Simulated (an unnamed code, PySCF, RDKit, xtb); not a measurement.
# LiB2NH2: a search for the lowest isomer

Task: start from the formula LiB2NH2, draw up candidate structures, narrow them down in stages, and characterise the one that lies lowest at 298.15 K.

Plan: many cheap relaxations first (GFN2-xTB), then density-functional screening, relaxation at B3LYP-D3(BJ)/6-311G**, vibrations and a final energy. The numbers are computed, not measured.

4 further runs of the same task are left out: 4 set aside as unsound or not needed.

## 1. Drawing up candidates

A program enumerates the bonding patterns with one Lewis structure each (two rings at most, one unusual centre or charged pair), with their diastereomers. O–O, O–halogen and N–halogen bonds and N–N–N chains are not drawn. That gives 42 candidates.

c002 [Li]/[B]=N\B; c036 [Li][NH]B=B; c068 [Li][BH]N[B]; c102 [Li][N+]1=B[BH2-]1; c118 [Li]/[N]=[BH-]\[BH+]; c129 [Li][B@@H-]1B=[NH+]1; c173 [Li-]1[B]2B[N@H+]12; c338 [Li][B+][BH-]=N; c366 [Li][N@@H+]1B=[BH-]1; c371 [Li]/[B]=N/B; c389 [Li][B]1BN1; c420 [Li][B-]([BH+])=N; c433 B#[N+][Li-][BH2]; c439 [Li]/[N]=B/B; c441 [Li][BH2-][N+]#B; c449 [LiH-][N+]1=BB1; c451 [Li][N]([B])B; c452 B=[N+]1[Li-][BH]1; c471 [Li][B-](=[B+])N; c485 [Li][N]([B])B (triplet); c504 [Li-]1[B]=B[NH2+]1; c513 [Li-]1[B+]N[BH]1; c517 [Li][BH]N[B] (triplet); c577 [Li-]1[B+]B[NH]1; c603 [Li][NH2+][B-]#B; c606 [LiH-][B+]B=N; c647 [Li]/[B]=B/N; c705 [Li][N]1BB1; c708 [LiH-][B+]N=B; c740 [LiH-][NH+]1B=B1; c745 [Li]/[B]=B\N; c774 [Li][BH]N=B; c775 [BH+][Li-][B]=N; c780 N[B]1[Li-][B+]1; c782 B[N+]1=[B][Li-]1; c814 [Li][B-]1=B[NH2+]1; c849 [Li][BH]B=N; c872 [Li-]1[BH]B=[NH+]1; c893 B=[N][Li-][BH+]; c906 [Li]/[N]=[BH-]/[BH+]; and 2 more.

Candidates are built by distance geometry, with a force field where one applies, in up to four conformers (letters a to d). 10 starts with atoms placed at random are added, to find patterns that the rules miss.

## 2. Cheap relaxation of all starts

All 61 starts are relaxed the same way. One of them, c705a (enumerated, embedded by distance geometry and UFF), in full:

Input file start.xyz:

```xyz
6
c705a
B     -2.426460    -1.795954     0.110604
B     -1.420373    -0.520196    -0.422895
Li    -3.878399     0.525337     0.359125
N     -2.885586    -0.649793    -0.798894
H     -2.616566    -2.763871     0.708146
H     -0.442806     0.059867    -0.389193
```

Run with:

```sh
$ xtb start.xyz --gfn 2 --opt
```

What it wrote, cut to the lines that bear on the results:

```text
* xtb version 6.7.1
[...]
          :  # basis functions                  18          :
[...]
          :  # electrons                        14          :
[...]
          :  Hamiltonian                  GFN2-xTB          :
[...]
          :  net charge                          0          :
          :  unpaired electrons                  0          :
[...]
   *** convergence criteria satisfied after 17 iterations ***
[...]
   *** GEOMETRY OPTIMIZATION CONVERGED AFTER 15 ITERATIONS ***
[...]
   *** convergence criteria satisfied after 3 iterations ***
[...]
         ::                     SUMMARY                     ::
         :::::::::::::::::::::::::::::::::::::::::::::::::::::
         :: total energy              -6.662536519768 Eh    ::
         :: gradient norm              0.000446398840 Eh/a0 ::
         :: HOMO-LUMO gap              2.319421193028 eV    ::
         ::.................................................::
         :: SCC energy                -6.749416579311 Eh    ::
         :: -> isotropic ES            0.078828780190 Eh    ::
         :: -> anisotropic ES          0.012480322907 Eh    ::
         :: -> anisotropic XC         -0.001458100685 Eh    ::
         :: -> dispersion             -0.002282221901 Eh    ::
         :: repulsion energy           0.086880059542 Eh    ::
         :: add. restraining           0.000000000000 Eh    ::
         :: total charge               0.000000000000 e     ::
         :::::::::::::::::::::::::::::::::::::::::::::::::::::
[...]
         7        2.0000           -0.2798001              -7.6137 (HOMO)
         8                         -0.1945629              -5.2943 (LUMO)
[...]
          | TOTAL ENERGY               -6.662536519768 Eh   |
          | GRADIENT NORM               0.000446398840 Eh/α |
          | HOMO-LUMO GAP               2.319421193028 eV   |
           -------------------------------------------------
[...]
```

## 3. The minima found

60 of the 61 relaxations converged; 39 ended on a minimum already found. 21 distinct structures remain:

| label | start | SMILES after | spin | energy (kcal/mol) | note |
| --- | --- | --- | --- | --- | --- |
| c441a | drawn | [Li][B][N][BH2] ‡ | singlet | 0.0 | bonds changed |
| c705a | drawn | [Li][N]1BB1 | singlet | 8.0 |  |
| c906a | drawn and random | [Li][N][B][BH2] ‡ | singlet | 10.4 | bonds changed |
| c439a | drawn | [Li]/[N]=B/B | singlet | 11.4 |  |
| c452a | drawn | [BH][N]1[Li][BH]1 ‡ | singlet | 17.1 |  |
| c708a | drawn | [LiH][B][N][BH] ‡ | singlet | 30.3 |  |
| c760 | random and drawn | [BH][N]1[LiH][B]1 ‡ | singlet | 32.5 |  |
| c573 | random | [Li]1[BH]2[BH][N]12 ‡ | singlet | 34.9 |  |
| c366a | drawn and random | [Li][B]1BN1 | singlet | 42.5 | bonds changed |
| c449a | drawn | [LiH][N]1[B][BH]1 ‡ | singlet | 48.1 |  |
| c447 | random | [LiH][N]1[B][BH]1 ‡ | singlet | 48.1 |  |
| c872a | drawn and random | [NH][B]1[Li][BH]1 ‡ | singlet | 52.4 | bonds changed |
| c485b | drawn | [B][N]1[Li][BH2]1 ‡ | triplet | 66.5 | bonds changed |
| c485a | drawn | [Li][N+]1=B[BH2-]1 | triplet | 81.7 | bonds changed |
| c924a | drawn and random | [Li][BH]N[B] | singlet | 89.5 | bonds changed |
| c517c | drawn | [Li]1[B]2[BH][NH]12 ‡ | triplet | 92.1 | bonds changed |
| c338b | drawn | [NH][B]1[LiH][B]1 ‡ | singlet | 92.8 | bonds changed |
| c036a | drawn | [LiH][B]1[B][NH]1 ‡ | singlet | 92.9 | bonds changed |
| c740a | drawn | [LiH]1[B]2[NH][B]12 ‡ | singlet | 94.5 | bonds changed |
| c647a | drawn and random | [Li]/[B]=B/N | singlet | 98.5 |  |
| c780a | drawn | [Li][B][B][NH2] ‡ | singlet | 98.7 | bonds changed |

‡ marks the bonded skeleton alone, with all bonds drawn single: no Lewis structure was assigned that passes a check against the bond lengths.

GFN2-xTB has no spin polarisation, so it can't rank spin states and is rough for open shells.

## 4. Screening with a density functional

A choice of the minima (the low ones first, few conformers of a pattern, up to a cap) and the lowest that fell apart get a single point at r2SCAN-D4/def2-SVP on the tight-binding geometry, and one at HF/STO-3G for comparison. The lowest singlets are also tried as triplets at the same geometry (label ending in t). The first, c441a:

Input file input.yaml:

```yaml
crystal:
  periodic: [false, false, false]
  atoms:
    - {symbol: B, position_ang: [-2.037431, 0.003143, -0.955517]}
    - {symbol: B, position_ang: [-2.564384, -1.780203, 0.929938]}
    - {symbol: Li, position_ang: [-2.954101, -3.131512, 2.359526]}
    - {symbol: N, position_ang: [-2.312804, -0.924934, 0.024389]}
    - {symbol: H, position_ang: [-1.131473, 0.749383, -0.824353]}
    - {symbol: H, position_ang: [-2.706948, 0.053232, -1.927134]}
basis:
  gaussian:
    orbitals: def2-SVP
hamiltonian:
  xc: r2scan
  dispersion: d4
scf:
  lower_state_search: "off"
```

Run with:

```sh
$ dft run input.yaml --threads 1 --pin off --max-ram 2610MiB --events-out events.jsonl --progress --plain --runs-dir runs
```

What it wrote, cut to the lines that bear on the results:

```text
Warning: RAYON_NUM_THREADS=1 ignored (pool sized by the plan → 1); use --threads N
Functional definition: r2SCAN
  name "r2SCAN"
[...]
732 factors; their error is unknown
[...]
mean field -3075.58428670 eV, -113.0256378302 hartree, gradient 8.2e-6 eV, S^2 0.000000; 0 other end points of the search recorded, 0 dependent functions left out
reference -3075.58430660 eV, -113.0256385615 hartree; 11, 11 occupied and 50, 50 virtual orbitals, 732 factors
Total energy: -3075.60517011 eV, -113.0264052816 hartree
Checks for a lower state left out: stability, starts, cluster_reference, orbital_swaps, neighbouring_geometries, increment
```

Run time: 2.1 s. Hardware: 1 thread of Intel Xeon at 2.50GHz (Skylake/Cascade Lake), shared host.

Relative energies in kcal/mol, each column from its lowest structure that stays in one piece:

| label | SMILES | spin | GFN2-xTB | HF/STO-3G | r2SCAN-D4/def2-SVP |
| --- | --- | --- | --- | --- | --- |
| c705a | [Li][N]1BB1 | singlet | 8.0 | 0.0 | 0.0 |
| c441a | [Li][B][N][BH2] ‡ | singlet | 0.0 | 0.0 | 1.1 |
| c906a | [Li][N][B][BH2] ‡ | singlet | 10.4 | 5.5 | 10.2 |
| c439a | [Li]/[N]=B/B | singlet | 11.4 | 7.2 | 11.5 |
| c452a | [BH][N]1[Li][BH]1 ‡ | singlet | 17.1 | 27.0 | 29.3 |
| c705at | [Li][N]1BB1 | triplet | – | – | 66.7 |
| c906at | [Li][N][B][BH2] ‡ | triplet | – | – | 76.4 |
| c441at | [Li][B][N][BH2] ‡ | triplet | – | – | 78.2 |

‡ marks the bonded skeleton alone, with all bonds drawn single: no Lewis structure was assigned that passes a check against the bond lengths.

## 5. Relaxing the best candidates

4 candidates are relaxed at B3LYP-D3(BJ)/6-311G** (chosen among the lowest in one piece). The first, c705a:

Input file input.yaml:

```yaml
crystal:
  periodic: [false, false, false]
  atoms:
    - {symbol: B, position_ang: [-2.230469, -1.821002, 0.186072]}
    - {symbol: B, position_ang: [-1.324464, -0.675680, -0.308188]}
    - {symbol: Li, position_ang: [-4.087034, 0.552068, -0.114747]}
    - {symbol: N, position_ang: [-2.722407, -0.510639, -0.084230]}
    - {symbol: H, position_ang: [-2.787136, -2.777607, 0.561640]}
    - {symbol: H, position_ang: [-0.518680, 0.088250, -0.673654]}
basis:
  gaussian:
    orbitals: 6-311G_st__st_.json
hamiltonian:
  xc: {name: B3LYP}
  dispersion: d3bj
scf:
  lower_state_search: off
relax:
  f_tol: 0.003
```

The basis set 6-311G** is read from a file made from the Basis Set Exchange's data (not shown).

Run with:

```sh
$ dft run input.yaml --threads 1 --pin off --max-ram 2610MiB --events-out events.jsonl --progress --plain --runs-dir runs
```

What it wrote, cut to the lines that bear on the results:

```text
Warning: RAYON_NUM_THREADS=1 ignored (pool sized by the plan → 1); use --threads N
[...]
Functional definition: B3LYP
  name "B3LYP"
[...]
812 factors; integrals over basis functions are off by at most 4.1e-4 eV
[...]
mean field -3081.13555687 eV, -113.2296432462 hartree, gradient 1.5e-6 eV, S^2 0.000000; 0 other end points of the search recorded, 0 dependent functions left out
[...]
Atom 2 at    -4.125595     0.581899    -0.116180 Å, force     0.000169    -0.000254    -0.000044 eV/Å
Atom 3 at    -2.720352    -0.511649    -0.083290 Å, force    -0.000579     0.000695     0.000148 eV/Å
Atom 4 at    -2.776111    -2.816761     0.569252 Å, force     0.000269     0.000149     0.000170 eV/Å
Atom 5 at    -0.478485     0.086292    -0.682231 Å, force    -0.000113    -0.000205    -0.000032 eV/Å
Dipole moment:    -1.379845     1.074512    -0.032588 e Å
Checks for a lower state left out: stability, starts, cluster_reference, orbital_swaps, neighbouring_geometries, increment
```

Run time: 23 s. Hardware: 1 thread of Intel Xeon at 2.50GHz (Skylake/Cascade Lake), shared host.

Energy change by step (eV): 0.0000, -0.0292, -0.0367, -0.0368, -0.0368.

After the run. Bond lengths: B1–B2 1.562 Å, B1–N4 1.421 Å, B2–N4 1.421 Å, Li3–N4 1.781 Å, B1–H5 1.190 Å, B2–H6 1.190 Å. Angles: B1–B2–N4 56.7°, B2–B1–N4 56.6°, B1–N4–B2 66.7°, B1–N4–Li3 146.5°, B2–N4–Li3 146.8°, B1–B2–H6 170.3°, N4–B2–H6 133.0°, B2–B1–H5 170.3°, N4–B1–H5 133.0°.

## 6. Ranking at B3LYP-D3(BJ)/6-311G**

| label | spin | r2SCAN-D4/def2-SVP (kcal/mol) | B3LYP-D3(BJ)/6-311G**, relaxed (kcal/mol) | time | note |
| --- | --- | --- | --- | --- | --- |
| c441a | singlet | 1.1 | 0.0 | 27 s |  |
| c705a | singlet | 0.0 | 1.2 | 23 s |  |
| c906a | singlet | 10.2 | 6.0 | 22 s |  |
| c439a | singlet | 11.5 | 6.0 | 35 s | same minimum as c906a |

c441a: Bond lengths: B2–Li3 2.095 Å, B1–N4 1.389 Å, B2–N4 1.276 Å, B1–H5 1.201 Å, B1–H6 1.201 Å. Angles: Li3–B2–N4 180.0°, B1–N4–B2 180.0°, N4–B1–H5 120.7°, N4–B1–H6 120.7°, H5–B1–H6 118.6°.

c705a: Bond lengths: B1–B2 1.562 Å, B1–N4 1.421 Å, B2–N4 1.421 Å, Li3–N4 1.781 Å, B1–H5 1.190 Å, B2–H6 1.190 Å. Angles: B1–B2–N4 56.7°, B2–B1–N4 56.6°, B1–N4–B2 66.7°, B1–N4–Li3 146.5°, B2–N4–Li3 146.8°, B1–B2–H6 170.3°, N4–B2–H6 133.0°, B2–B1–H5 170.3°, N4–B1–H5 133.0°.

c906a: Bond lengths: B1–B2 1.642 Å, B1–N4 1.265 Å, Li3–N4 1.740 Å, B2–H5 1.194 Å, B2–H6 1.194 Å. Angles: B2–B1–N4 180.0°, B1–N4–Li3 179.9°, B1–B2–H5 121.8°, B1–B2–H6 121.8°, H5–B2–H6 116.5°.

c439a: Bond lengths: B1–B2 1.642 Å, B1–N4 1.265 Å, Li3–N4 1.740 Å, B2–H5 1.194 Å, B2–H6 1.194 Å. Angles: B2–B1–N4 180.0°, B1–N4–Li3 179.9°, B1–B2–H5 121.8°, B1–B2–H6 121.8°, H5–B2–H6 116.5°.

## 7. Vibrations and thermal terms

The lowest few in one piece go on as finalists. Harmonic vibrations at B3LYP-D3(BJ)/6-311G** test each finalist and give the zero-point energy and the thermal terms. The first, c441a:

Input file input.yaml:

```yaml
crystal:
  periodic: [false, false, false]
  atoms:
    - symbol: B
      position_ang: [-2.034408, 0.013587, -0.966172]
    - symbol: B
      position_ang: [-2.561901, -1.782404, 0.931808]
    - symbol: Li
      position_ang: [-2.975501, -3.193429, 2.424036]
    - symbol: N
      position_ang: [-2.309553, -0.922530, 0.022893]
    - symbol: H
      position_ang: [-1.116799, 0.779848, -0.847282]
    - symbol: H
      position_ang: [-2.708979, 0.074037, -1.958435]
basis:
  gaussian: {orbitals: 6-311G_st__st_.json}
hamiltonian: {xc: {name: B3LYP}, dispersion: d3bj}
scf: {lower_state_search: "off"}
phonons: {}
```

The basis set 6-311G** is read from a file made from the Basis Set Exchange's data (not shown).

Run with:

```sh
$ dft run input.yaml --threads 1 --pin off --max-ram 2610MiB --events-out events.jsonl --progress --plain --runs-dir runs
```

What it wrote, cut to the lines that bear on the results:

```text
Warning: RAYON_NUM_THREADS=1 ignored (pool sized by the plan → 1); use --threads N
Functional definition: B3LYP
  name "B3LYP"
[...]
821 factors; integrals over basis functions are off by at most 3.4e-4 eV
[...]
mean field -3081.22942969 eV, -113.2330930089 hartree, gradient 5.9e-6 eV, S^2 0.000000; 0 other end points of the search recorded, 0 dependent functions left out
[...]
Atom 4 at    -1.116799     0.779848    -0.847282 Å, force     0.000032     0.000083    -0.000116 eV/Å
Atom 5 at    -2.708979     0.074037    -1.958435 Å, force    -0.000126    -0.000146     0.000006 eV/Å
Dipole moment:    -0.355944    -1.214023     1.283764 e Å
Vibrations: 118.47 122.25 287.29 292.90 511.06 955.04 1032.70 1072.58 1287.06 1900.45 2507.95 2558.23 cm⁻¹, zero-point energy 0.783951 eV
Checks for a lower state left out: stability, starts, cluster_reference, orbital_swaps, neighbouring_geometries, increment
```

Wall time 2.2 min (1 thread of Intel Xeon at 2.50GHz (Skylake/Cascade Lake), shared host).

## 8. c705a is a saddle point: moving off it

The lowest mode of c705a is imaginary, 48i cm⁻¹. The structure is pushed 0.25 Å along it and relaxed again.

Input file input.yaml:

```yaml
crystal:
  periodic: [false, false, false]
  atoms:
    - {symbol: B, position_ang: [-2.325940, -1.774658, 0.185466]}
    - {symbol: B, position_ang: [-1.259584, -0.727009, -0.307639]}
    - {symbol: Li, position_ang: [-4.266891, 0.408971, -0.039253]}
    - {symbol: N, position_ang: [-2.647703, -0.401388, -0.128810]}
    - {symbol: H, position_ang: [-2.988768, -2.702660, 0.578879]}
    - {symbol: H, position_ang: [-0.309374, -0.101124, -0.670712]}
basis:
  gaussian:
    orbitals: 6-311G_st__st_.json
hamiltonian:
  xc: {name: B3LYP}
  dispersion: d3bj
scf:
  lower_state_search: "off"
relax:
  f_tol: 0.003
```

The basis set 6-311G** is read from a file made from the Basis Set Exchange's data (not shown).

Run with:

```sh
$ dft run input.yaml --threads 1 --pin off --max-ram 2610MiB --events-out events.jsonl --progress --plain --runs-dir runs
```

What it wrote, cut to the lines that bear on the results:

```text
Warning: RAYON_NUM_THREADS=1 ignored (pool sized by the plan → 1); use --threads N
[...]
Functional definition: B3LYP
  name "B3LYP"
[...]
812 factors; integrals over basis functions are off by at most 4.0e-4 eV
[...]
mean field -3081.15326972 eV, -113.2302941816 hartree, gradient 5.2e-6 eV, S^2 0.000000; 0 other end points of the search recorded, 0 dependent functions left out
[...]
Atom 2 at    -4.233630    -0.319494     0.157264 Å, force     0.000278     0.000096    -0.000064 eV/Å
Atom 3 at    -2.519495    -0.183194    -0.214048 Å, force    -0.000215    -0.000359     0.000124 eV/Å
Atom 4 at    -3.272036    -2.313798     0.520618 Å, force     0.000423     0.000240    -0.000154 eV/Å
Atom 5 at    -0.155770    -0.243656    -0.657600 Å, force    -0.000262     0.000351     0.000012 eV/Å
Dipole moment:    -1.305490     0.206273     0.197204 e Å
Checks for a lower state left out: stability, starts, cluster_reference, orbital_swaps, neighbouring_geometries, increment
```

Run time: 68 s. Hardware: 1 thread of Intel Xeon at 2.50GHz (Skylake/Cascade Lake), shared host.

The energy changes by -2.10 kcal/mol.

## 9. Thermal terms of the finalists

At 298.15 K and 1 atm, ideal gas, rigid rotor and harmonic oscillator:

| label | SMILES | spin | point group | lowest mode (cm⁻¹) | zero-point (kcal/mol) | G − E (kcal/mol) |
| --- | --- | --- | --- | --- | --- | --- |
| c705a | [Li]1[BH]2[BH][N]12 ‡ | singlet | Cs | 209 | 18.7 | 2.7 |
| c441a | [Li][B][N][BH2] ‡ | singlet | C2v | 118 | 18.1 | 1.8 |
| c906a | [Li][N][B][BH2] ‡ | singlet | C2v | 89 | 17.7 | 1.3 |

‡ marks the bonded skeleton alone, with all bonds drawn single: no Lewis structure was assigned that passes a check against the bond lengths.

## 10. Energies at the top level

Single points at CCSD(T)/def2-TZVPP on the refined geometries decide the order.

c705a, CCSD(T)/def2-TZVPP:

Input file input.yaml:

```yaml
crystal:
  periodic: [false, false, false]
  atoms:
    - {symbol: B, position_ang: [-2.408140, -1.560226, 0.144403]}
    - {symbol: B, position_ang: [-1.209188, -0.677501, -0.332705]}
    - {symbol: Li, position_ang: [-4.233630, -0.319494, 0.157264]}
    - {symbol: "N", position_ang: [-2.519495, -0.183194, -0.214048]}
    - {symbol: H, position_ang: [-3.272036, -2.313798, 0.520618]}
    - {symbol: H, position_ang: [-0.155770, -0.243656, -0.657600]}
basis:
  gaussian:
    orbitals: def2-TZVPP
correlation:
  method: ccsd_t
  frozen_orbitals: {B: 1, H: 0, Li: 0, "N": 1}
```

Run with:

```sh
$ dft run input.yaml --threads 1 --pin off --max-ram 2610MiB --events-out events.jsonl --progress --plain --runs-dir runs
```

What it wrote, cut to the lines that bear on the results:

```text
Warning: RAYON_NUM_THREADS=1 ignored (pool sized by the plan → 1); use --threads N
Functional definition: HF
  name "HF"
[...]
877 factors; integrals over basis functions are off by at most 1.1e-3 eV
[...]
mean field -3060.81072497 eV, -112.4827194507 hartree, gradient 2.9e-6 eV, S^2 0.000000; 0 other end points of the search recorded, 0 dependent functions left out
3 core orbitals not correlated: weight in the atoms' cores, before any rotation towards them, 1.000 or more for the frozen orbitals, at most 0.000 for the correlated occupied ones
reference -3060.81072497 eV, -112.4827194507 hartree; 8, 8 occupied and 129, 129 virtual orbitals, 877 factors
second order -11.97819503 eV of doubles, -0.00000000 eV of singles
cycle   1  -12.14729568 eV  change   -1.7e-1 eV  update   8.1e-2
[...]
cycle   9  -12.53973202 eV  change   -1.7e-6 eV  update   1.7e-5
perturbative correction -0.57113089 eV, -0.0209886729 hartree
Total energy: -3073.92158787 eV, -112.9645347755 hartree
```

It took 24 s on 1 thread of Intel Xeon at 2.50GHz (Skylake/Cascade Lake), shared host; peak memory 0.83 GiB.

## 11. c441a at CCSD(T)/def2-TZVPP

Input file input.yaml:

```yaml
crystal:
  periodic: [false, false, false]
  atoms:
    - symbol: B
      position_ang: [-2.034408, 0.013587, -0.966172]
    - symbol: B
      position_ang: [-2.561901, -1.782404, 0.931808]
    - symbol: Li
      position_ang: [-2.975501, -3.193429, 2.424036]
    - symbol: "N"
      position_ang: [-2.309553, -0.922530, 0.022893]
    - symbol: H
      position_ang: [-1.116799, 0.779848, -0.847282]
    - symbol: H
      position_ang: [-2.708979, 0.074037, -1.958435]
basis:
  gaussian:
    orbitals: def2-TZVPP
correlation:
  method: ccsd_t
  frozen_orbitals: {B: 1, H: 0, Li: 0, "N": 1}
```

Run with:

```sh
$ dft run input.yaml --threads 1 --pin off --max-ram 2610MiB --events-out events.jsonl --progress --plain --runs-dir runs
```

What it wrote, cut to the lines that bear on the results:

```text
Warning: RAYON_NUM_THREADS=1 ignored (pool sized by the plan → 1); use --threads N
Functional definition: HF
  name "HF"
[...]
887 factors; integrals over basis functions are off by at most 7.8e-4 eV
[...]
mean field -3061.07426626 eV, -112.4924044143 hartree, gradient 1.1e-6 eV, S^2 0.000000; 0 other end points of the search recorded, 0 dependent functions left out
3 core orbitals not correlated: weight in the atoms' cores, before any rotation towards them, 1.000 or more for the frozen orbitals, at most 0.000 for the correlated occupied ones
reference -3061.07426626 eV, -112.4924044143 hartree; 8, 8 occupied and 129, 129 virtual orbitals, 887 factors
second order -11.58452120 eV of doubles, -0.00000000 eV of singles
cycle   1  -11.82964978 eV  change   -2.5e-1 eV  update   9.1e-2
[...]
cycle  11  -12.26310329 eV  change    1.5e-5 eV  update   9.4e-6
perturbative correction -0.55302877 eV, -0.0203234323 hartree
Total energy: -3073.89039831 eV, -112.9633885802 hartree
```

It took 29 s on 1 thread of Intel Xeon at 2.50GHz (Skylake/Cascade Lake), shared host; peak memory 0.83 GiB.

(Part 1 of 2 ends here.)
